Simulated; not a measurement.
# HfH3: from a guess to a relaxed structure, part 2 of 2

The task: take a trial cell of HfH3 to zero force and stress.

DFT PBE, scalar-relativistic, plane waves, PAW.

### Step 4. Final relaxation

The end of the coarse run is made exact in the group found at a tolerance of 0.06 Å and reduced to its primitive cell.

The input, input.yaml:

```yaml
crystal:
  lattice:
    - [5.3663371471, 0.0, 0.0]
    - [-2.6831685735, 4.6473842946, 0.0]
    - [0.0, 0.0, 2.7532825768]
  atoms:
    - { symbol: Hf, position: [0.6666666667, 0.3333333333, 0.0] }
    - { symbol: Hf, position: [0.3333333333, 0.6666666667, 0.0] }
    - { symbol: H, position: [0.668657434, 0.668657434, 0.5] }
    - { symbol: H, position: [0.331342566, 0.0, 0.5] }
    - { symbol: H, position: [0.0, 0.331342566, 0.5] }
    - { symbol: H, position: [0.0, 0.668657434, 0.5] }
    - { symbol: H, position: [0.668657434, 0.0, 0.5] }
    - { symbol: H, position: [0.331342566, 0.331342566, 0.5] }
basis:
  ecutwfc: 420
kpoints:
  mp_grid: { grid: [12, 12, 14] }
hamiltonian:
  xc: pbe
scf:
  occupations: { method: gaussian, width: 0.1 }
output:
  forces: true
  stress: true
  eigenvalues: true
relax:
  adjacent_minimum: "off"
  f_tol: 0.01
  max_steps: 80
  cell: { stress_tol: 0.05 }
```

On the command line:

```bash
$ dft run input.yaml --threads 1 --pin off --max-ram 2048MiB --backend cpu --events-out ev --progress --plain --runs-dir out
```

Standard output:

```text
Warning: RAYON_NUM_THREADS=1 ignored (pool sized by the plan → 1); use --threads N
Engine: dft, x86_64-unknown-linux-gnu
Pseudopotentials: kind: paw
Pseudopotential: Hf, paw, valence charge 26, recommended cutoff 420 eV (normal), Hf.paw
Pseudopotential: H, paw, valence charge 1, recommended cutoff 420 eV (normal), H.paw
Functional definition: PBE
  parameter kappa = 0.804
  parameter beta = 0.06672455060314922
  exchange = pbe_x(kappa = kappa, mu = beta*pi^2/3)
  correlation = pbe_c(beta = beta)
Crystal: 8 atoms, lattice volume = 68.665 Å³
Basis set: ecut = 420 eV, 1323 PW (Γ), exchange–correlation on 72×72×40 points (8 copies of the dense FFT grid, shifted against one another)
Bands: 37, of which v1, the nominal top of the filled ones, is band 29 counted from 1 (28 counted from 0)
Symmetry: 24 space group operations
Space group: P6/mmm (ITA 191), of the structure as read, at distance tolerance 4.1e-5 Å
k-points: 152 of 2016
Non-local potential: Hf, projectors of the file, l = 0: 3, l = 1: 2, l = 2: 2, l = 3: 3
Non-local potential: H, projectors of the file, l = 0: 2, l = 1: 1
PAW form: soft (Blöchl's): semilocal exchange-correlation on the pseudo side does not see the compensation charge
PAW one-centre angular grid: Hf, 590 points (default); XC on 64 Gauss nodes
PAW one-centre angular grid: H, 110 points (default); XC on 64 Gauss nodes
Initial density: superposition of atomic densities (neutral atoms: chi_scale 0, normalization atom), corrected by the library's trained network
Initial wavefunctions: pseudopotential atomic-orbital guess
Functional: x = pbe(κ = 0.804, μ = 0.2195149727645171), c = pbe(β = 0.06672455060314922)
SCF iter   1: F=—  HF=-31536.319264 eV  |F-HF|=—  |Δ(HF+E_count)|=         —  Δρ=6.57e-3  dr2=2.57e-2  ethr=1.77e-3  ⟨swp⟩=5.1  Hψ=18782  notcnv=0  defer=49
preconditioner: auto → LDOS  [metal: Δε(μ)=0.018 eV  Ē_g=17.554 eV  σ=0.100 eV  W_gap=0.10  n_scr=26 (ndim 8)  ℏωp=32.9 eV  f_vac=0.086  D(μ)=2.54/eV (n_scr^D=14)  β→1.0]
SCF iter   2: F=—  HF=-31536.318403 eV  |F-HF|=—  |Δ(HF+E_count)|=   8.61e-4  Δρ=2.11e-3  dr2=1.72e-3  ethr=4.43e-5  ⟨swp⟩=2.0  Hψ=8514  notcnv=0  defer=112
SCF iter   3: F=—  HF=-31536.319093 eV  |F-HF|=—  |Δ(HF+E_count)|=   6.90e-4  Δρ=4.84e-4  dr2=1.49e-4  ethr=2.96e-6  ⟨swp⟩=2.0  Hψ=9641  notcnv=0  defer=112
SCF iter   4: F=—  HF=-31536.319074 eV  |F-HF|=—  |Δ(HF+E_count)|=   1.89e-5  Δρ=1.54e-4  dr2=1.78e-5  ethr=2.56e-7  ⟨swp⟩=2.4  Hψ=9184  notcnv=0  defer=112
SCF iter   5: F=—  HF=-31536.319049 eV  |F-HF|=—  |Δ(HF+E_count)|=   2.47e-5  Δρ=7.13e-5  dr2=2.68e-6  ethr=3.07e-8  ⟨swp⟩=2.0  Hψ=9632  notcnv=0  defer=112
SCF iter   6: F=—  HF=-31536.319046 eV  |F-HF|=—  |Δ(HF+E_count)|=   2.70e-6  Δρ=1.63e-5  dr2=1.12e-7  ethr=4.63e-9  ⟨swp⟩=2.0  Hψ=9634  notcnv=0  defer=112
SCF iter   7: F=-31536.319046 eV  HF=-31536.319046 eV  |F-HF|=2.05e-9  |Δ(HF+E_count)|=   1.71e-9  Δρ=3.07e-6  dr2=3.45e-9  ethr=1.72e-10  ⟨swp⟩=9.6  Hψ=25089  notcnv=0
SCF 1 converged in 7 iterations: F = -31536.319046 eV  dr2 = 3.45e-9
relax step   1: F+E_penalty+E_count = -31536.31904641 eV  Δ(F+E_penalty+E_count) = +0.000e0 eV  max|allowed force component| = 1.646e-2 eV/Å  Δτ_max = 0.0000 Å  P = -0.798 GPa  Ω = 68.665 Å³  (7 SCF iters, dr2 threshold 1.00e-7 eV, accepted)
Crystal: 8 atoms, lattice volume = 66.713 Å³
Basis set: ecut = 420 eV, 1287 PW (Γ), exchange–correlation on 72×72×40 points (8 copies of the dense FFT grid, shifted against one another)
Initial density: handed on by an earlier stage of this run
Initial wavefunctions: those handed on with the density
iter 1 solved again at ethr=5.11e-6 eV; its pass at ethr=3.10e-3 eV (dr2=2.97e-3 eV) is discarded
SCF iter   1: F=—  HF=-31536.315513 eV  |F-HF|=—  |Δ(HF+E_count)|=         —  Δρ=2.44e-3  dr2=3.05e-3  ethr=5.11e-6  ⟨swp⟩=1.9  Hψ=25222  notcnv=0
preconditioner: auto → LDOS  [metal: Δε(μ)=0.016 eV  Ē_g=17.567 eV  σ=0.100 eV  W_gap=0.09  n_scr=14 (ndim 8)  ℏωp=33.4 eV  f_vac=0.082  D(μ)=2.33/eV (n_scr^D=14)  β→1.0]
SCF iter   2: F=—  HF=-31536.315793 eV  |F-HF|=—  |Δ(HF+E_count)|=   2.80e-4  Δρ=9.61e-4  dr2=4.92e-4  ethr=5.11e-6  ⟨swp⟩=2.0  Hψ=10040  notcnv=0
SCF iter   3: F=—  HF=-31536.315819 eV  |F-HF|=—  |Δ(HF+E_count)|=   2.58e-5  Δρ=6.11e-4  dr2=1.81e-4  ethr=8.48e-7  ⟨swp⟩=2.0  Hψ=10049  notcnv=0
SCF iter   4: F=—  HF=-31536.315514 eV  |F-HF|=—  |Δ(HF+E_count)|=   3.05e-4  Δρ=5.28e-5  dr2=2.22e-6  ethr=3.12e-7  ⟨swp⟩=2.0  Hψ=10046  notcnv=0
SCF iter   5: F=-31536.315513 eV  HF=-31536.315513 eV  |F-HF|=5.34e-8  |Δ(HF+E_count)|=   8.99e-7  Δρ=1.81e-5  dr2=1.99e-7  ethr=1.38e-9  ⟨swp⟩=7.0  Hψ=25645  notcnv=0
SCF 2 converged in 5 iterations: F = -31536.315513 eV  dr2 = 1.99e-7
relax step   2: F+E_penalty+E_count = -31536.31551334 eV  Δ(F+E_penalty+E_count) = +3.533e-3 eV  max|allowed force component| = 4.232e-2 eV/Å  Δτ_max = 0.0235 Å  P = +1.476 GPa  Ω = 66.713 Å³  energy of the carried Pulay correction = +1.949e-3 eV  (5 SCF iters, dr2 threshold 8.00e-7 eV, rejected (line search))
Crystal: 8 atoms, lattice volume = 67.975 Å³
Basis set: ecut = 420 eV, 1299 PW (Γ), exchange–correlation on 72×72×40 points (8 copies of the dense FFT grid, shifted against one another)
iter 1 solved again at ethr=2.39e-6 eV; its pass at ethr=3.10e-3 eV (dr2=1.38e-3 eV) is discarded
SCF iter   1: F=—  HF=-31536.321864 eV  |F-HF|=—  |Δ(HF+E_count)|=         —  Δρ=1.60e-3  dr2=1.30e-3  ethr=2.39e-6  ⟨swp⟩=1.9  Hψ=24813  notcnv=0
preconditioner: auto → LDOS  [metal: Δε(μ)=0.015 eV  Ē_g=17.575 eV  σ=0.100 eV  W_gap=0.08  n_scr=14 (ndim 8)  ℏωp=33.1 eV  f_vac=0.091  D(μ)=2.36/eV (n_scr^D=14)  β→1.0]
SCF iter   2: F=—  HF=-31536.322089 eV  |F-HF|=—  |Δ(HF+E_count)|=   2.25e-4  Δρ=6.20e-4  dr2=2.15e-4  ethr=2.25e-6  ⟨swp⟩=2.0  Hψ=10039  notcnv=0
SCF iter   3: F=—  HF=-31536.322101 eV  |F-HF|=—  |Δ(HF+E_count)|=   1.22e-5  Δρ=3.91e-4  dr2=7.51e-5  ethr=3.71e-7  ⟨swp⟩=2.0  Hψ=10048  notcnv=0
SCF iter   4: F=—  HF=-31536.321967 eV  |F-HF|=—  |Δ(HF+E_count)|=   1.34e-4  Δρ=4.90e-5  dr2=1.57e-6  ethr=1.29e-7  ⟨swp⟩=2.0  Hψ=10046  notcnv=0
SCF iter   5: F=—  HF=-31536.321958 eV  |F-HF|=—  |Δ(HF+E_count)|=   9.26e-6  Δρ=1.47e-5  dr2=1.21e-7  ethr=2.71e-9  ⟨swp⟩=2.2  Hψ=7822  notcnv=0
SCF iter   6: F=—  HF=-31536.321958 eV  |F-HF|=—  |Δ(HF+E_count)|=   1.55e-7  Δρ=2.30e-6  dr2=2.69e-9  ethr=2.08e-10  ⟨swp⟩=2.2  Hψ=9916  notcnv=0
SCF iter   7: F=—  HF=-31536.321958 eV  |F-HF|=—  |Δ(HF+E_count)|=  6.69e-10  Δρ=5.88e-7  dr2=1.07e-10  ethr=4.63e-12  ⟨swp⟩=2.2  Hψ=10102  notcnv=0
SCF iter   8: F=-31536.321958 eV  HF=-31536.321958 eV  |F-HF|=7.28e-12  |Δ(HF+E_count)|=  1.82e-10  Δρ=7.19e-8  dr2=1.34e-12  ethr=1.00e-12  ⟨swp⟩=5.3  Hψ=21897  notcnv=0
SCF 3 converged in 8 iterations: F = -31536.321958 eV  dr2 = 1.34e-12
relax step   3: F+E_penalty+E_count = -31536.32195780 eV  Δ(F+E_penalty+E_count) = -2.911e-3 eV  max|allowed force component| = 4.810e-5 eV/Å  Δτ_max = 0.0075 Å  P = -0.024 GPa  Ω = 67.975 Å³  energy of the carried Pulay correction = +6.828e-4 eV  (8 SCF iters, accepted)
Initial wavefunctions: pseudopotential atomic-orbital guess (no wavefunctions were taken with the density)
iter 1 solved again at ethr=4.97e-8 eV; its pass at ethr=3.10e-3 eV (dr2=2.88e-5 eV) is discarded
SCF iter   1: F=—  HF=-31536.321330 eV  |F-HF|=—  |Δ(HF+E_count)|=         —  Δρ=2.73e-5  dr2=5.87e-8  ethr=4.97e-8  ⟨swp⟩=3.9  Hψ=35378  notcnv=0
preconditioner: auto → LDOS  [metal: Δε(μ)=0.014 eV  Ē_g=17.559 eV  σ=0.100 eV  W_gap=0.08  n_scr=14 (ndim 8)  ℏωp=33.1 eV  f_vac=0.090  D(μ)=2.37/eV (n_scr^D=14)  β→1.0]
SCF iter   2: F=—  HF=-31536.321310 eV  |F-HF|=—  |Δ(HF+E_count)|=   1.98e-5  Δρ=1.29e-5  dr2=8.56e-8  ethr=1.01e-10  ⟨swp⟩=3.1  Hψ=13048  notcnv=0
SCF iter   3: F=—  HF=-31536.321310 eV  |F-HF|=—  |Δ(HF+E_count)|=   1.71e-7  Δρ=3.48e-6  dr2=6.12e-9  ethr=1.01e-10  ⟨swp⟩=2.7  Hψ=10717  notcnv=0
SCF iter   4: F=-31536.321310 eV  HF=-31536.321310 eV  |F-HF|=4.00e-11  |Δ(HF+E_count)|=   6.10e-9  Δρ=2.70e-7  dr2=2.14e-11  ethr=1.00e-12  ⟨swp⟩=5.2  Hψ=30232  notcnv=0
SCF 4 converged in 4 iterations: F = -31536.321310 eV  dr2 = 2.14e-11
relax step   4: F+E_penalty+E_count = -31536.32130980 eV  Δ(F+E_penalty+E_count) = +6.480e-4 eV  max|allowed force component| = 6.834e-6 eV/Å  Δτ_max = 0.0000 Å  P = -0.029 GPa  Ω = 67.975 Å³  stress off target by 3.12e-2 GPa  SCF on the basis re-selected at this cell (its energy is not comparable with the rows above)  (4 SCF iters)
basis re-selected at this cell: Δ(F+E_penalty+E_count) = +6.480e-4 eV, ΔP = -0.005 GPa vs the last step (what re-selecting the basis moved, of the pressure what is left beyond the Pulay correction that the steps carried, after the strain that the cell walked since its last selection, with what the two solves' SCF thresholds leave and, on support functions, any second-order correction that the steps lacked; it is no measure of the basis error at this ecutwfc). This SCF's stress stands 3.12e-2 GPa from its target on what of the cell is left free (relax.cell.stress_tol is 5.00e-2 GPa) and its largest allowed force component is 6.83e-6 eV/Å (relax.f_tol is 1.00e-2 eV/Å): within both
SCF converged after 4 iterations
Free energy (F): -31536.321310 eV
Harris-Foulkes:  -31536.321310 eV  (|F-HF|=4.00e-11)
Internal energy: -31536.309483 eV  (E = F + TS)
E sigma→0 (E₀):  -31536.315397 eV
Entropy (-TS):   -0.011826 eV (-1.478 meV/atom)
Fermi energy:    13.735628 eV
--- Per-component energies (eV) ---
  E_band       = -226.560727
  E_kinetic    = 931.467243
  E_local      = -13365.718374  (includes V_loc(G=0)·N_el)
  E_nonlocal   = -2480.708822
  E_hartree    = 6224.588445
  E_xc         = -654.914460
  E_vxc        = -603.768675  (∫ρ·V_xc dr)
  E_paw        = -13857.583023  (= ΣΔE_a)
  E_vpaw       = 2842.998303  (= ΣTr[D̂ρ^β])
  E_aug_tail   = -0.006685  (compensation charges beyond the density's cutoff)
  E_ewald      = -8333.433807
  E_smearing   = -0.011826  (= −TS)
  E_closure    = -0.000000  (closes the sum)
  Σ components = -31536.321310   (vs F -31536.321310, Δ=0.00e0)
--- Forces (eV/Å), atoms counted from 1 ---
  atom   1  Hf    -0.00000000     0.00000000     0.00000000
  atom   2  Hf     0.00000000    -0.00000000     0.00000000
  atom   3  H      0.00000342     0.00000592     0.00000000
  atom   4  H     -0.00000683     0.00000000     0.00000000
  atom   5  H      0.00000342    -0.00000592    -0.00000000
  atom   6  H     -0.00000342     0.00000592     0.00000000
  atom   7  H      0.00000683    -0.00000000    -0.00000000
  atom   8  H     -0.00000342    -0.00000592    -0.00000000
  max |Σ_I F_I| component: 2.80e-17 eV/Å
--- Stress (GPa, compression-positive) ---
       -0.031187      -0.000000      -0.000000
       -0.000000      -0.031187       0.000000
       -0.000000       0.000000      -0.025061
  P = ⅓ Tr σ = -0.0291 GPa (-0.291 kbar)
--- Band table (eV; the first three rows and the last of 152) ---
  k-point 0: bands = ["-48.5073", "-48.4613", "-17.4966", "-17.4966", "-17.0934", "-17.0934", "-16.4144", "-16.3449", "1.5241", "1.5246", "1.5562", "1.5562", "1.5813", "1.5813", "1.5846", "1.5846", "1.5876", "1.5897", "1.5930", "1.5930", "1.7067", "1.7284", "2.9602", "8.2504", "8.2504", "8.6620", "8.6620", "10.9402", "11.6883", "15.8877", "15.8877", "16.5766", "17.3223", "17.5797", "17.5797", "19.1679", "19.1679"]
  k-point 1: bands = ["-48.5015", "-48.4556", "-17.4857", "-17.4857", "-17.0847", "-17.0847", "-16.4987", "-16.4236", "1.5247", "1.5253", "1.5602", "1.5602", "1.5828", "1.5828", "1.5845", "1.5845", "1.5877", "1.5899", "1.5916", "1.5916", "1.6971", "1.7189", "3.0974", "8.3049", "8.3049", "8.6165", "8.6165", "11.2561", "11.8945", "15.6598", "15.6598", "16.6342", "17.3523", "17.8294", "17.8294", "18.4291", "18.4291"]
  k-point 2: bands = ["-48.4852", "-48.4397", "-17.4550", "-17.4550", "-17.0601", "-17.0601", "-16.7298", "-16.6397", "1.5266", "1.5269", "1.5691", "1.5691", "1.5806", "1.5806", "1.5821", "1.5821", "1.5880", "1.5903", "1.5995", "1.5995", "1.6719", "1.6946", "3.4898", "8.4605", "8.4605", "8.4765", "8.4765", "12.1733", "12.4399", "15.2504", "15.2504", "16.8051", "17.3514", "17.3514", "17.3981", "18.3506", "18.3506"]
  k-point 151: bands = ["-48.3672", "-48.3672", "-17.8748", "-17.8748", "-17.3128", "-17.0946", "-17.0946", "-16.8701", "1.5186", "1.5390", "1.5390", "1.5626", "1.5626", "1.5630", "1.5630", "1.5729", "1.5794", "1.5794", "1.6606", "1.6725", "1.6725", "1.6823", "5.9332", "6.9140", "6.9140", "12.9175", "12.9718", "12.9718", "13.2239", "13.2239", "13.2516", "14.2087", "16.4822", "16.4822", "16.7580", "17.6123", "17.6123"]
--- Relaxed structure (3 steps of the walk, 2 accepted, 1 SCFs on fresh bases) ---
  F+E_penalty+E_count = -31536.32130980 eV   max|allowed force component| = 6.834e-6 eV/Å   (the final SCF, on the basis selected at the relaxed cell)
  cell:  # Å, volume = 67.9750 Å³
    - [5.342658680010323, -2.8740144249378784e-11, 4.525670597987642e-46]
    - [-2.671329339980272, 4.626878140652746, -7.285880457581918e-35]
    - [0.0, -4.316425423140341e-35, 2.749816818849224]
  atoms:
    - { symbol: Hf, position: [0.6666666666666667, 0.3333333333333333, 1.3363823550460978e-51] }
    - { symbol: Hf, position: [0.33333333333333337, 0.6666666666666666, 2.6727647100921956e-51] }
    - { symbol: H, position: [0.6700479754282942, 0.6700479754282943, 0.5] }
    - { symbol: H, position: [0.3299520245717057, 8.032223479692914e-20, 0.5] }
    - { symbol: H, position: [2.7755575615628914e-17, 0.3299520245717057, 0.5] }
    - { symbol: H, position: [5.551115123125783e-17, 0.6700479754282942, 0.5] }
    - { symbol: H, position: [0.6700479754282942, -8.032223358523879e-20, 0.5] }
    - { symbol: H, position: [0.3299520245717057, 0.3299520245717057, 0.5] }
```

Run time: 1.7 min. Hardware: 1 thread of Intel Xeon Platinum 8375C at 2.90GHz (Ice Lake), shared host; peak memory 0.63 GiB.

Step by step:

| step | energy from step 1 (eV/cell) | largest force component (eV/Å) | pressure (GPa) | volume (Å³) |
| --- | --- | --- | --- | --- |
| 1 | 0.0000 | 0.0165 | -0.80 | 68.67 |
| 2 | 0.0035 | 0.0423 | 1.48 | 66.71 |
| 3 | -0.0029 | 0.0000 | -0.02 | 67.98 |
| 4 | -0.0023 | 0.0000 | -0.03 | 67.98 |

Step 1 is the start. Step 4 repeats the geometry before it on a plane-wave basis chosen anew for that cell, so its energy need not be comparable with the rows above. Step 2 was tried and not accepted.

|  | before | after | change |
| --- | --- | --- | --- |
| a (Å) | 5.366 | 5.343 | -0.4 % |
| b (Å) | 5.366 | 5.343 | -0.4 % |
| c (Å) | 2.753 | 2.750 | -0.1 % |
| volume (Å³/atom) | 8.58 | 8.50 | -1.0 % |
| shortest distance (Å) | 1.778 | 1.763 | -0.9 % |
| space group (0.01 Å) | P6/mmm | P6/mmm | same |

Forces and stress were held to the start's 24 operations: a distortion of lower symmetry was not tested.

### Step 5. Variant: occupations.method fermi_dirac, occupations.width 0.001

input.yaml, as its differences from that of step 4:

```diff
@@ -21,7 +21,7 @@
 scf:
-  occupations: { method: gaussian, width: 0.1 }
+  occupations: { method: fermi_dirac, width: 0.001 }
 output:
   forces: true
+  eigenvalues: true
   stress: true
-  eigenvalues: true
 relax:
```

On the command line:

```bash
$ dft run input.yaml --threads 1 --pin off --max-ram 2048MiB --backend cpu --events-out ev --progress --plain --runs-dir out
```

Standard output, cut to the lines that bear on the results:

```text
Warning: RAYON_NUM_THREADS=1 ignored (pool sized by the plan → 1); use --threads N
[...]
[... 4 set-up lines as earlier in the session ...]
[...]
Crystal: 8 atoms, lattice volume = 68.665 Å³
Basis set: ecut = 420 eV, 1323 PW (Γ), exchange–correlation on 72×72×40 points (8 copies of the dense FFT grid, shifted against one another)
Bands: 37, of which v1, the nominal top of the filled ones, is band 29 counted from 1 (28 counted from 0)
[... 2 set-up lines as earlier in the session ...]
k-points: 152 of 2016
[...]
SCF iter   1: F=—  HF=-31536.312493 eV  |F-HF|=—  |Δ(HF+E_count)|=         —  Δρ=6.48e-3  dr2=2.43e-2  ethr=1.77e-3  ⟨swp⟩=5.7  Hψ=18621  notcnv=0  defer=1
[...]
  F+E_penalty+E_count = -31536.31538489 eV   max|allowed force component| = 8.116e-4 eV/Å   (the final SCF, on the basis selected at the relaxed cell)
  cell:  # Å, volume = 67.9689 Å³
    - [5.341377220910689, -2.873325156270466e-11, -2.1032525217163308e-35]
    - [-2.670688610430461, 4.6257683645185494, -7.698438535414554e-36]
    - [-1.0791063557850852e-35, -1.0791063557850852e-35, 2.7508899787279844]
  atoms:
    - { symbol: Hf, position: [0.6666666666666669, 0.3333333333333333, -1.3363823550460978e-51] }
    - { symbol: Hf, position: [0.33333333333333337, 0.6666666666666667, 0.0] }
    - { symbol: H, position: [0.6700929017815804, 0.6700929017815803, 0.5] }
    - { symbol: H, position: [0.3299070982184197, 9.733933565115206e-20, 0.5] }
    - { symbol: H, position: [1.593342531693707e-36, 0.32990709821841974, 0.5] }
    - { symbol: H, position: [5.551115123125783e-17, 0.6700929017815804, 0.5] }
    - { symbol: H, position: [0.6700929017815804, -5.068073655345816e-20, 0.5] }
    - { symbol: H, position: [0.3299070982184197, 0.32990709821841974, 0.5] }
```

It took 99 s on 1 thread of Intel Xeon Platinum 8375C at 2.90GHz (Ice Lake), shared host; peak memory 0.63 GiB.

| run | ending | energy change | pressure (GPa) | gap (eV) | force (eV/Å) | cycles | time |
| --- | --- | --- | --- | --- | --- | --- | --- |
| step 4 | converged | 0 | 0.0 | 0.00 | 0.00 | - | 1.7 min |
| variant | converged | 0.0 meV/atom (σ→0) | 0.0 | 0.00 | 0.00 | 27 | 99 s |

Changing the smearing leaves the energy as it was (0.0 meV/atom).

### Step 6. What came out

What follows sums up all 2 parts. Changes of volume or cell count from the first structure of part 1.

| quantity | value |
| --- | --- |
| symmetry at the end (tolerance 0.05 Å) | space group P6/mmm (No. 191) |
| conventional cell | a = 5.343 Å, b = 5.343 Å, c = 2.750 Å, α = 90.00°, β = 90.00°, γ = 120.00° |
| volume | 8.50 Å³/atom |
| energy over the elements (uncorrected; H, N, O, F and Cl as molecules) | +0.21 eV/atom |
| gap on the mesh | none (metal) |

What this shows: The space group P6/mmm (No. 191) is kept, and the volume per atom shrinks by 18.6 % from the first guess. With a positive formation energy it can't be a ground state. No finished test with a distortion of lower symmetry is shown, so the end may be a saddle point. Spin-orbit coupling is left out for Hf.
